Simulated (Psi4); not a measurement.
# CH2AlNS (AlH2(NCS)): revPBE/6-311+G(d,p), part 2 of 2

Psi4 1.11. The steps go on from the part before.

**3. The doublet anion**

ch2alns.xyz

```xyz
6
CH2AlNS
Al     0.651170     1.127960    -0.004460
H      2.184710     1.108260     0.048360
H     -0.120470     2.453950    -0.032570
N     -0.249290    -0.418940    -0.021470
C     -0.848420    -1.463820    -0.005350
S     -1.617690    -2.807410     0.015490
```

run.py

```python
import psi4

psi4.set_memory(1600000000)
psi4.set_num_threads(1)
psi4.set_output_file('psi4.out', False)

with open('ch2alns.xyz') as f:
    atoms = ''.join(f.readlines()[2:])
m = psi4.geometry('-1 2\n' + atoms + 'symmetry c1\nno_reorient\nno_com')

psi4.set_options({
    'basis': '6-311+G**',
    'reference': 'uks',
    'puream': True,
    'e_convergence': 1e-09,
    'd_convergence': 1e-08,
    'scf_type': 'pk',
    'dft_radial_points': 99,
    'dft_spherical_points': 590,
    'maxiter': 200,
})

result, w = psi4.gradient("revpbe", molecule=m, return_wfn=True)
psi4.oeprop(w, "MULLIKEN_CHARGES", "QUADRUPOLE", "MAYER_INDICES")
print('gradient / Eh bohr^-1')
print(result.np.round(6))
print(f'energy = {w.energy():.10f} Eh')
for k, v in sorted(psi4.core.scalar_variables().items()):
    print(f'{k:45s} {v:18.10f}')
```

Command:

```
$ python run.py
```

psi4.out:

```text
Psi4 1.11 release

gradient() will perform analytic gradient computation.

   => Loading Basis Set <=

    Name: 6-311+G**
    Role: ORBITAL
    Keyword: BASIS

         ---------------------------------------------------------
                                   SCF
                              UKS Reference
                        1 Threads,   1525 MiB Core
         ---------------------------------------------------------

  ==> Geometry <==

    Molecular point group: c1
    Full point group: C1

    Geometry (in Angstrom), charge = -1, multiplicity = 2:

       Center              X                  Y                   Z               Mass
    ------------   -----------------  -----------------  -----------------  -----------------
         AL           0.651170000000     1.127960000000    -0.004460000000    26.981538530000
         H            2.184710000000     1.108260000000     0.048360000000     1.007825032230
         H           -0.120470000000     2.453950000000    -0.032570000000     1.007825032230
         N           -0.249290000000    -0.418940000000    -0.021470000000    14.003074004430
         C           -0.848420000000    -1.463820000000    -0.005350000000    12.000000000000
         S           -1.617690000000    -2.807410000000     0.015490000000    31.972071174400

  Running in c1 symmetry.

  Rotational constants: A =      4.67700  B =      0.03942  C =      0.03909 [cm^-1]
  Rotational constants: A = 140212.99594  B =   1181.72597  C =   1171.90315 [MHz]
  Nuclear repulsion =  154.142021415285029

  Charge       = -1
  Multiplicity = 2
  Electrons    = 45
  Nalpha       = 23
  Nbeta        = 22

  ==> Algorithm <==

  SCF Algorithm Type is PK.
  DIIS enabled.
  MOM disabled.
  Fractional occupation disabled.
  Guess Type is SAD.
  Energy threshold   = 1.00e-09
  Density threshold  = 1.00e-08
  Integral threshold = 1.00e-12

  ==> Primary Basis <==

  Basis Set: 6-311+G**
    Blend: 6-311+G**
    Number of shells: 56
    Number of basis functions: 116
    Number of Cartesian functions: 120
    Spherical Harmonics?: true
    Max angular momentum: 2

  ==> DFT Potential <==

   => LibXC <=

    Version 7.1.2

   => Composite Functional: REVPBE <=

    revPBE GGA Exchange-Correlation Functional

    Deriv               =              1
    GGA                 =           TRUE
    Meta                =          FALSE

    Exchange Hybrid     =          FALSE
    MP2 Hybrid          =          FALSE

   => Exchange Functionals <=

    1.0000   XC_GGA_X_PBE_R

   => Correlation Functionals <=

    1.0000     XC_GGA_C_PBE

   => LibXC Density Thresholds  <==

    XC_GGA_C_PBE:  1.00E-12
    XC_GGA_X_PBE_R:  1.00E-15

   => Molecular Quadrature <=

    Radial Scheme          =       TREUTLER
    Pruning Scheme         =           NONE
    Nuclear Scheme         =       TREUTLER

    Blocking Scheme        =         OCTREE
    BS radius alpha        =              1
    Pruning alpha          =              1
    Radial Points          =             99
    Spherical Points       =            590
    Total Points           =         337644
    Total Blocks           =           2514
    Max Points             =            256
    Max Functions          =            105
    Weights Tolerance      =       1.00E-15

  ==> Integral Setup <==

  Using in-core PK algorithm.
   Calculation information:
      Number of atoms:                   6
      Number of AO shells:              56
      Number of primitives:            100
      Number of atomic orbitals:       120
      Number of basis functions:       116

      Integral cutoff                 1.00e-12
      Number of threads:                 1

  Performing in-core PK
  Using 46056582 doubles for integral storage.
  We computed 1021970 shell quartets total.
  Whereas there are 1274406 unique shell quartets.

  ==> DiskJK: Disk-Based J/K Matrices <==

    J tasked:                  Yes
    K tasked:                   No
    wK tasked:                  No
    Memory [MiB]:             1029
    Schwarz Cutoff:          1E-12

  Cached 12.5% of DFT collocation blocks in 0.096 [GiB].

  Minimum eigenvalue in the overlap matrix is 5.5361701845E-05.
  Reciprocal condition number of the overlap matrix is 7.4089345089E-06.
    Using symmetric orthogonalization.

  ==> Pre-Iterations <==

  SCF Guess: Superposition of Atomic Densities via on-the-fly atomic UHF (no occupation information).

   -------------------------
    Irrep   Nso     Nmo
   -------------------------
     A        116     116
   -------------------------
    Total     116     116
   -------------------------

  ==> Iterations <==

                        Total Energy        Delta E     RMS |[F,P]|

   @UKS iter SAD:  -734.08879442840293   -7.34089e+02   0.00000e+00
   @UKS iter   1:  -733.63369317301022    4.55101e-01   1.19697e-02 DIIS/ADIIS
   @UKS iter   2:  -721.85273214089796    1.17810e+01   2.41101e-02 DIIS/ADIIS
   @UKS iter   3:  -734.46463845786093   -1.26119e+01   3.67649e-03 DIIS/ADIIS
   @UKS iter   4:  -734.58196825268726   -1.17330e-01   2.26628e-03 DIIS/ADIIS
   @UKS iter   5:  -734.59682786935616   -1.48596e-02   1.98906e-03 DIIS/ADIIS
   @UKS iter   6:  -734.61839458127156   -2.15667e-02   6.20846e-04 DIIS/ADIIS
   @UKS iter   7:  -734.62114172424128   -2.74714e-03   2.21309e-04 DIIS/ADIIS
   @UKS iter   8:  -734.62156844268736   -4.26718e-04   3.02624e-05 DIIS
   @UKS iter   9:  -734.62158209931908   -1.36566e-05   6.82912e-06 DIIS
   @UKS iter  10:  -734.62158272582951   -6.26510e-07   3.81991e-06 DIIS
   @UKS iter  11:  -734.62158290140542   -1.75576e-07   8.25975e-07 DIIS
   @UKS iter  12:  -734.62158290807747   -6.67205e-09   1.69204e-07 DIIS
   @UKS iter  13:  -734.62158290850050   -4.23029e-10   7.86682e-08 DIIS
   @UKS iter  14:  -734.62158290856814   -6.76437e-11   2.57056e-08 DIIS
   @UKS iter  15:  -734.62158290857587   -7.73070e-12   5.61150e-09 DIIS
  Energy and wave function converged.

  ==> Post-Iterations <==

   Electrons on quadrature grid:
      Nalpha   =   23.0000035540 ; deviation = 3.554e-06
      Nbeta    =   22.0000002363 ; deviation = 2.363e-07
      Ntotal   =   45.0000037903 ; deviation = 3.790e-06

   @Spin Contamination Metric:   4.591411267E-03
   @S^2 Expected:                7.500000000E-01
   @S^2 Observed:                7.545914113E-01
   @S   Expected:                5.000000000E-01
   @S   Observed:                5.000000000E-01

    Orbital Energies [Eh]
    ---------------------

    Alpha Occupied:

       1A    -87.896497     2A    -55.186260     3A    -13.842995
       4A     -9.812884     5A     -7.522339     6A     -5.538928
       7A     -5.531717     8A     -5.531514     9A     -3.742490
[... 4 lines of this table left out ...]
      22A     -0.072772    23A      0.050813

    Alpha Virtual:

      24A      0.103644    25A      0.112899    26A      0.113728
      27A      0.117845    28A      0.122416    29A      0.122567
      30A      0.137248    31A      0.152056    32A      0.160823
[... 27 lines of this table left out ...]
     114A     35.544358   115A    120.007103   116A    188.516341

    Beta Occupied:

       1A    -87.896351     2A    -55.185039     3A    -13.843854
       4A     -9.810604     5A     -7.522218     6A     -5.538909
       7A     -5.531648     8A     -5.531037     9A     -3.741035
      10A     -2.339041    11A     -2.338174    12A     -2.335709
      13A     -0.685104    14A     -0.560073    15A     -0.319979
      16A     -0.242557    17A     -0.199857    18A     -0.195573
      19A     -0.159498    20A     -0.104764    21A     -0.078734
      22A     -0.072964

    Beta Virtual:

      23A      0.085884    24A      0.108611    25A      0.116350
      26A      0.123619    27A      0.129406    28A      0.130861
      29A      0.132775    30A      0.151519    31A      0.161479
[... 27 lines of this table left out ...]
     113A     23.873859   114A     35.543380   115A    120.008808
     116A    188.516521

    Final Occupation by Irrep:
              A
    DOCC [    22 ]
    SOCC [     1 ]
    NA   [    23 ]
    NB   [    22 ]

  @UKS Final Energy:  -734.62158290857587

   => Energetics <=

    Nuclear Repulsion Energy =            154.1420214152850292
    One-Electron Energy =               -1327.9826149252289724
    Two-Electron Energy =                 496.7083215619181260
    DFT Exchange-Correlation Energy =     -57.4893109605500428
    Empirical Dispersion Energy =           0.0000000000000000
    VV10 Nonlocal Energy =                  0.0000000000000000
    Total Energy =                       -734.6215829085758742

  UHF NO Occupations:
  HONO-2 :   21  A 1.9995012
  HONO-1 :   22  A 1.9985638
  HONO-0 :   23  A 1.0000000
  LUNO+0 :   24  A 0.0014362
  LUNO+1 :   25  A 0.0004988
  LUNO+2 :   26  A 0.0002033
  LUNO+3 :   27  A 0.0000510

Computation Completed

Properties will be evaluated at   0.000000,   0.000000,   0.000000 [a0]

Properties computed using the SCF density matrix

 Multipole Moments:

 ------------------------------------------------------------------------------------
     Multipole            Electronic (a.u.)      Nuclear  (a.u.)        Total (a.u.)
 ------------------------------------------------------------------------------------

 L = 1.  Multiply by 2.5417464519 to convert [e a0] to [Debye]
 Dipole X            :         41.9473086          -41.9313976            0.0159110
 Dipole Y            :         72.6140097          -72.5813002            0.0327095
 Dipole Z            :         -0.0351586            0.0439550            0.0087965
 Magnitude           :                                                    0.0374226

 ------------------------------------------------------------------------------------

	total time  =         36 seconds =       0.60 minutes

         ------------------------------------------------------------
                                   SCF GRAD
         ------------------------------------------------------------

  ==> Geometry <==

    Molecular point group: c1
    Full point group: C1

    Geometry (in Angstrom), charge = -1, multiplicity = 2:

       Center              X                  Y                   Z               Mass
    ------------   -----------------  -----------------  -----------------  -----------------
         AL           0.651170000000     1.127960000000    -0.004460000000    26.981538530000
         H            2.184710000000     1.108260000000     0.048360000000     1.007825032230
         H           -0.120470000000     2.453950000000    -0.032570000000     1.007825032230
         N           -0.249290000000    -0.418940000000    -0.021470000000    14.003074004430
         C           -0.848420000000    -1.463820000000    -0.005350000000    12.000000000000
         S           -1.617690000000    -2.807410000000     0.015490000000    31.972071174400

  Nuclear repulsion =  154.142021415285029

  ==> Basis Set <==

  Basis Set: 6-311+G**
    Blend: 6-311+G**
    Number of shells: 56
    Number of basis functions: 116
    Number of Cartesian functions: 120
    Spherical Harmonics?: true
    Max angular momentum: 2

  ==> DirectJKGrad: Integral-Direct SCF Gradients <==

    Gradient:                    1
    J tasked:                  Yes
    K tasked:                   No
    wK tasked:                  No
    Integrals threads:           1
    Schwarz Cutoff:          1E-12

  ==> DFT Potential <==

   => LibXC <=

    Version 7.1.2

   => Composite Functional: REVPBE <=

    revPBE GGA Exchange-Correlation Functional

    Deriv               =              1
    GGA                 =           TRUE
    Meta                =          FALSE

    Exchange Hybrid     =          FALSE
    MP2 Hybrid          =          FALSE

   => Exchange Functionals <=

    1.0000   XC_GGA_X_PBE_R

   => Correlation Functionals <=

    1.0000     XC_GGA_C_PBE

   => LibXC Density Thresholds  <==

    XC_GGA_C_PBE:  1.00E-12
    XC_GGA_X_PBE_R:  1.00E-15

   => Molecular Quadrature <=

    Radial Scheme          =       TREUTLER
    Pruning Scheme         =           NONE
    Nuclear Scheme         =       TREUTLER

    Blocking Scheme        =         OCTREE
    BS radius alpha        =              1
    Pruning alpha          =              1
    Radial Points          =             99
    Spherical Points       =            590
    Total Points           =         337644
    Total Blocks           =           2514
    Max Points             =            256
    Max Functions          =            105
    Weights Tolerance      =       1.00E-15

  -Total Gradient:
     Atom            X                  Y                   Z
    ------   -----------------  -----------------  -----------------
       1       -0.005342306991    -0.009120873645     0.000390415536
       2       -0.021186664551     0.003444537924    -0.000760843794
       3        0.013474662955    -0.016761162414     0.000457051409
       4        0.010934337948     0.018727800923    -0.000380171862
       5       -0.031435206968    -0.054785260744     0.001114442402
       6        0.033555362222     0.058495566508    -0.000821411398

	total time  =         11 seconds =       0.18 minutes

Properties will be evaluated at   0.000000,   0.000000,   0.000000 [a0]
OEProp: No title given, name of density matrix used for the following properties is 'SCF alpha density'

 Multipole Moments:

 ------------------------------------------------------------------------------------
     Multipole            Electronic (a.u.)      Nuclear  (a.u.)        Total (a.u.)
 ------------------------------------------------------------------------------------

 L = 1.  Multiply by 2.5417464519 to convert [e a0] to [Debye]
 Dipole X            :         41.9473086          -41.9313976            0.0159110
 Dipole Y            :         72.6140097          -72.5813002            0.0327095
 Dipole Z            :         -0.0351586            0.0439550            0.0087965
 Magnitude           :                                                    0.0374226

 L = 2.  Multiply by 1.3450342976 to convert [e a0^2] to [Debye ang]
 Quadrupole XX       :       -243.6565583          203.2807731          -40.3757852
 Quadrupole XY       :       -338.0874731          330.3984562           -7.6890169
 Quadrupole XZ       :          1.0618133           -0.9442137            0.1175996
[... 5 lines of this table left out ...]
 Traceless ZZ        :        267.5458118         -262.9286426            4.6171692

 ------------------------------------------------------------------------------------
  Mulliken Charges: (a.u.)
   Center  Symbol    Alpha    Beta     Spin     Total
       1    AL     7.20192  6.05042  1.15150 -0.25234
       2     H     0.57043  0.63697 -0.06654 -0.20740
       3     H     0.57035  0.63696 -0.06661 -0.20731
       4     N     3.38217  3.56916 -0.18698  0.04867
       5     C     2.81455  2.74622  0.06833  0.43924
       6     S     8.46058  8.36027  0.10031 -0.82086

   Total alpha = 23.00000, Total beta = 22.00000, Total charge = -1.00000

  Mayer Bond Indices:

  Total Bond Index:
  Irrep: 1 Size: 6 x 6

                 1                   2                   3                   4                   5

    1     0.00000000000000     0.95367074883071     0.95516728767137     0.77372534057668    -0.07634273053374
    2     0.95367074883071     0.00000000000000     0.00959705168034    -0.04893849665556     0.00703468979651
    3     0.95516728767137     0.00959705168034     0.00000000000000    -0.05162687378604     0.00756099793305
    4     0.77372534057668    -0.04893849665556    -0.05162687378604     0.00000000000000     1.64602439352343
    5    -0.07634273053374     0.00703468979651     0.00756099793305     1.64602439352343     0.00000000000000
    6     0.14981726640059     0.00332559005776     0.00385543485439     0.18345008095688     0.50564507083142

                 6

    1     0.14981726640059
    2     0.00332559005776
    3     0.00385543485439
    4     0.18345008095688
    5     0.50564507083142
    6     0.00000000000000

  Alpha Contribution:
  Irrep: 1 Size: 6 x 6

                 1                   2                   3                   4                   5

    1     0.00000000000000     0.51464813636874     0.51570200053862     0.31694055498892    -0.06226830050322
    2     0.51464813636874     0.00000000000000     0.00596826785230    -0.05512267261943     0.00571030438328
    3     0.51570200053862     0.00596826785230     0.00000000000000    -0.05673780820139     0.00590072004046
    4     0.31694055498892    -0.05512267261943    -0.05673780820139     0.00000000000000     0.83035708524946
    5    -0.06226830050322     0.00571030438328     0.00590072004046     0.83035708524946     0.00000000000000
    6     0.13913418006635     0.00415860880688     0.00447193043081     0.06737770876280     0.18445983250062

                 6

    1     0.13913418006635
    2     0.00415860880688
    3     0.00447193043081
    4     0.06737770876280
    5     0.18445983250062
    6     0.00000000000000

  Beta Contribution:
  Irrep: 1 Size: 6 x 6

                 1                   2                   3                   4                   5

    1     0.00000000000000     0.43902261246196     0.43946528713274     0.45678478558776    -0.01407443003052
    2     0.43902261246196     0.00000000000000     0.00362878382804     0.00618417596387     0.00132438541323
    3     0.43946528713274     0.00362878382804     0.00000000000000     0.00511093441536     0.00166027789259
    4     0.45678478558776     0.00618417596387     0.00511093441536     0.00000000000000     0.81566730827398
    5    -0.01407443003052     0.00132438541323     0.00166027789259     0.81566730827398     0.00000000000000
    6     0.01068308633424    -0.00083301874913    -0.00061649557642     0.11607237219408     0.32118523833080

                 6

    1     0.01068308633424
    2    -0.00083301874913
    3    -0.00061649557642
    4     0.11607237219408
    5     0.32118523833080
    6     0.00000000000000

  Atomic Valences:

 #  #
 Irrep: 1
      1:    2.756037912945601
      2:    0.924689583709749
      3:    0.924553898353112
      4:    2.502634444615401
      5:    2.089922421550674
      6:    0.846093443101039
```

The script printed:

```text
gradient / Eh bohr^-1
[[-0.005342 -0.009121  0.00039 ]
 [-0.021187  0.003445 -0.000761]
 [ 0.013475 -0.016761  0.000457]
 [ 0.010934  0.018728 -0.00038 ]
 [-0.031435 -0.054785  0.001114]
 [ 0.033555  0.058496 -0.000821]]
energy = -734.6215829086 Eh
CURRENT ENERGY                                   -734.6215829086
CURRENT REFERENCE ENERGY                         -734.6215829086
DD SOLVATION ENERGY                                 0.0000000000
DFT FUNCTIONAL TOTAL ENERGY                      -734.6215829086
DFT TOTAL ENERGY                                 -734.6215829086
DFT VV10 ENERGY                                     0.0000000000
DFT XC ENERGY                                     -57.4893109606
GRID ELECTRONS ALPHA                               23.0000035540
GRID ELECTRONS BETA                                22.0000002363
GRID ELECTRONS TOTAL                               45.0000037903
NUCLEAR REPULSION ENERGY                          154.1420214153
ONE-ELECTRON ENERGY                             -1327.9826149252
PCM POLARIZATION ENERGY                             0.0000000000
PE ENERGY                                           0.0000000000
SCF ITERATION ENERGY                             -734.6215829086
SCF ITERATIONS                                     15.0000000000
SCF TOTAL ENERGY                                 -734.6215829086
TWO-ELECTRON ENERGY                               496.7083215619
XC GRID RADIAL POINTS                              99.0000000000
XC GRID SPHERICAL POINTS                          590.0000000000
XC GRID TOTAL POINTS                           337644.0000000000
```

It took 48 s on 1 thread of Intel Xeon Platinum 8488C (Sapphire Rapids), shared host; peak memory 0.67 GiB.

**4. Results**

This closing draws on all 2 parts.

At revPBE/6-311+G**:

| quantity | value |
| --- | --- |
| singlet CH2AlNS: total energy | -734.59746 Eh |
| singlet CH2AlNS: dipole moment | 1.76 D |
| singlet CH2AlNS: HOMO energy | -6.31 eV |
| singlet CH2AlNS: LUMO energy | -2.67 eV |
| singlet CH2AlNS: HOMO–LUMO gap | 3.65 eV |
| singlet CH2AlNS: largest force on an atom | 2.037 eV/Å |
| doublet anion: total energy | -734.62158 Eh |
| doublet anion: HOMO energy (highest over α and β) | 1.38 eV |
| doublet anion: LUMO energy (lowest over α and β) | 2.34 eV |
| doublet anion: ⟨S²⟩ | 0.755 |
| doublet anion: largest force on an atom | 3.468 eV/Å |
| vertical electron affinity (to the doublet anion) | 0.656 eV |

At fixed nuclei the extra electron is bound by 0.66 eV (15.1 kcal/mol). The largest force (singlet CH2AlNS) is 2.04 eV/Å: the shape isn't a stationary point for this species at this level. Mulliken charges (doublet anion) run from -0.82 on S6 to +0.44 on C5; in a basis this large or diffuse they mean little. The HOMO (doublet anion) lies at positive energy, 1.38 eV, as semi-local functionals often give for anions; only total energies tell whether the electron is bound.
